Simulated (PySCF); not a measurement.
# CaBr (SMILES [Ca][Br]): levels of theory compared

Wanted: a comparison of 6 runs (U-r2SCAN/cc-pVTZ, U-revPBE/cc-pVTZ, U-wB97X/cc-pVTZ, UBHLYP/cc-pVTZ, UBLYP/cc-pVTZ, UM06-2X/cc-pVTZ) of CaBr. Input form: a Python script.

Program for the calculation: PySCF 2.14.0.

3 further runs of the same task are left out: 3 set aside as unsound or not needed.

## Step 1: The structure to begin with

CaBr has 2 atoms, charge 0, and is taken as a doublet. As SMILES, `[Ca][Br]`. Geometry: relaxed at PBE0-D4/def2-TZVP.

Bond lengths: Ca1–Br2 2.596 Å.

## Step 2: The energy at U-r2SCAN/cc-pVTZ (run 1)

calc.py

```python
from pyscf import gto, dft

system = gto.Mole()
system.atom = 'Ca 0.000000 -0.000000 0.018570; Br -0.000000 0.000000 2.614140'
system.verbose = 3
system.basis = 'cc-pvtz'
system.spin = 1
system.max_memory = 1860
system.build()

myscf = dft.UKS(system)
myscf.xc = 'r2scan'
myscf.conv_tol = 1e-10
myscf.grids.level = 5
myscf.kernel()
if not myscf.converged:
    myscf = myscf.newton().run(myscf.mo_coeff, myscf.mo_occ)

energy = myscf.e_tot
print('E(%s) = %.9f' % ('R2SCAN', energy))
```

On the command line:

```console
$ OMP_NUM_THREADS=1 python calc.py
```

What it wrote:

```text
WARN: HOMO -0.126199762668234 >= LUMO -0.126199762668235

converged SCF energy = -3251.81369582986  <S^2> = 0.75043237  2S+1 = 2.0004323
E(R2SCAN) = -3251.813695830
```

Wall time 25 s (1 thread of Arm Neoverse V2, shared host); peak memory 0.45 GiB.

## Step 3: A single-point energy at U-revPBE/cc-pVTZ (run 2)

geometry.xyz

```xyz
2
BrCa
Ca     0.000000     0.000000     0.018570
Br     0.000000     0.000000     2.614140
```

run.py

```python
from pyscf import gto, dft

molecule = gto.M(
    atom='geometry.xyz',
    charge=0,
    verbose=3,
    max_memory=1860,
    spin=1,
    basis='cc-pvtz',
)

calc0 = dft.UKS(molecule, xc='revpbe')
calc0.grids.level = 5
calc0.conv_tol = 1e-10
calc0.kernel()
if not calc0.converged:
    calc0 = calc0.newton().run(calc0.mo_coeff, calc0.mo_occ)

energy = calc0.e_tot
print('Final energy', energy)
```

On the command line:

```console
$ OMP_NUM_THREADS=1 python run.py
```

What it wrote:

```text
WARN: HOMO -0.125975738200664 >= LUMO -0.125975738200673

converged SCF energy = -3251.53865217959  <S^2> = 0.75017513  2S+1 = 2.0001751
Final energy -3251.5386521795876
```

Run time: 13 s. Hardware: 1 thread of Arm Neoverse V2, shared host; peak memory 0.41 GiB.

## Step 4: A single-point energy at U-wB97X/cc-pVTZ (run 3)

input.py

```python
from pyscf import gto, dft

mol = gto.M(
    atom='''
Ca     0.000000     0.000000     0.035092
Br     0.000000     0.000000     4.940009
''',
    unit='bohr',
    verbose=3,
    max_memory=1860,
    basis='cc-pvtz',
    spin=1,
)

myscf = dft.UKS(mol)
myscf.xc = 'wb97x'
myscf.conv_tol = 1e-10
myscf.grids.level = 5
myscf.kernel()
if not myscf.converged:
    myscf = myscf.newton().run(myscf.mo_coeff, myscf.mo_occ)

etot = myscf.e_tot
print('E(%s) = %.9f' % ('WB97X', etot))
```

On the command line:

```console
$ OMP_NUM_THREADS=1 python input.py
```

What it wrote:

```text
WARN: HOMO -0.168805202216005 >= LUMO -0.168805202216007

converged SCF energy = -3251.88849593508  <S^2> = 0.75083313  2S+1 = 2.000833
E(WB97X) = -3251.888495935
```

Wall time 39 s (1 thread of Arm Neoverse V2, shared host); peak memory 0.41 GiB.

Runs 4 to 5 aren't shown in full; the table further down has their settings and results.

## Step 5: A single-point energy at UM06-2X/cc-pVTZ (run 6)

input.py

```python
# CaBr
from pyscf import gto, dft

mol = gto.M(
    atom='''
Ca     0.000000     0.000000     0.018570
Br     0.000000     0.000000     2.614140
''',
    verbose=4,
    spin=1,
    max_memory=1860,
    basis='cc-pvtz',
)

mf = dft.UKS(mol, xc='m06-2x')
mf.conv_tol = 1e-10
mf.grids.level = 5
mf.kernel()
if not mf.converged:
    mf = mf.newton().run(mf.mo_coeff, mf.mo_occ)

energy = mf.e_tot
print('E(%s) = %.9f' % ('M06-2X', energy))
```

On the command line:

```console
$ OMP_NUM_THREADS=1 python input.py
```

What it wrote:

```text
PySCF version 2.14.0

[INPUT] num. atoms = 2
[INPUT] num. electrons = 55
[INPUT] charge = 0
[INPUT] spin (= nelec alpha-beta = 2S) = 1
[INPUT] symmetry False subgroup None
[INPUT] Mole.unit = angstrom
[INPUT] Symbol           X                Y                Z      unit          X                Y                Z       unit  Magmom
[INPUT]  1 Ca     0.000000000000   0.000000000000   0.018570000000 AA    0.000000000000   0.000000000000   0.035092214133 Bohr   0.0
[INPUT]  2 Br     0.000000000000   0.000000000000   2.614140000000 AA    0.000000000000   0.000000000000   4.940008651271 Bohr   0.0

nuclear repulsion = 142.713950170483
number of shells = 20
number of NR pGTOs = 210
number of NR cGTOs = 86
basis = cc-pvtz
ecp = {}

[... 80 lines left out ...]
converged SCF energy = -3251.90250667048  <S^2> = 0.75116624  2S+1 = 2.0011659
E(M06-2X) = -3251.902506670
```

It took 26 s on 1 thread of Arm Neoverse V2, shared host; peak memory 0.45 GiB.

## Step 6: Overview of the runs

```tsv
run	level	energy (Eh)	dipole moment (D)	HOMO energy (eV)	LUMO energy (eV)	wall time
1	U-r2SCAN/cc-pVTZ	-3251.813696	4.20	-3.93	-2.55	25 s
2	U-revPBE/cc-pVTZ	-3251.538652	3.86	-3.77	-2.92	13 s
3	U-wB97X/cc-pVTZ	-3251.888496	3.91	-6.00	0.18	39 s
4	UBHLYP/cc-pVTZ	-3251.869689	4.43	-4.98	-1.92	15 s
5	UBLYP/cc-pVTZ	-3251.896360	4.26	-3.65	-2.89	12 s
6	UM06-2X/cc-pVTZ	-3251.902507	4.51	-5.21	-4.92	26 s
```

## Step 7: Summary of results

| quantity | value |
| --- | --- |
| run 6: total energy | -3251.90251 Eh |
| run 6: dipole moment | 4.51 D |
| run 6: HOMO energy (highest over α and β) | -5.21 eV |
| run 6: LUMO energy (lowest over α and β) | -4.92 eV |
| run 6: ⟨S²⟩ | 0.751 |

In words: The dipole moment (its size) runs from 3.86 D (U-revPBE/cc-pVTZ) to 4.51 D (UM06-2X/cc-pVTZ). Totals of different functionals can't be ranked against each other. All runs together took 2.2 min, the longest 39 s.
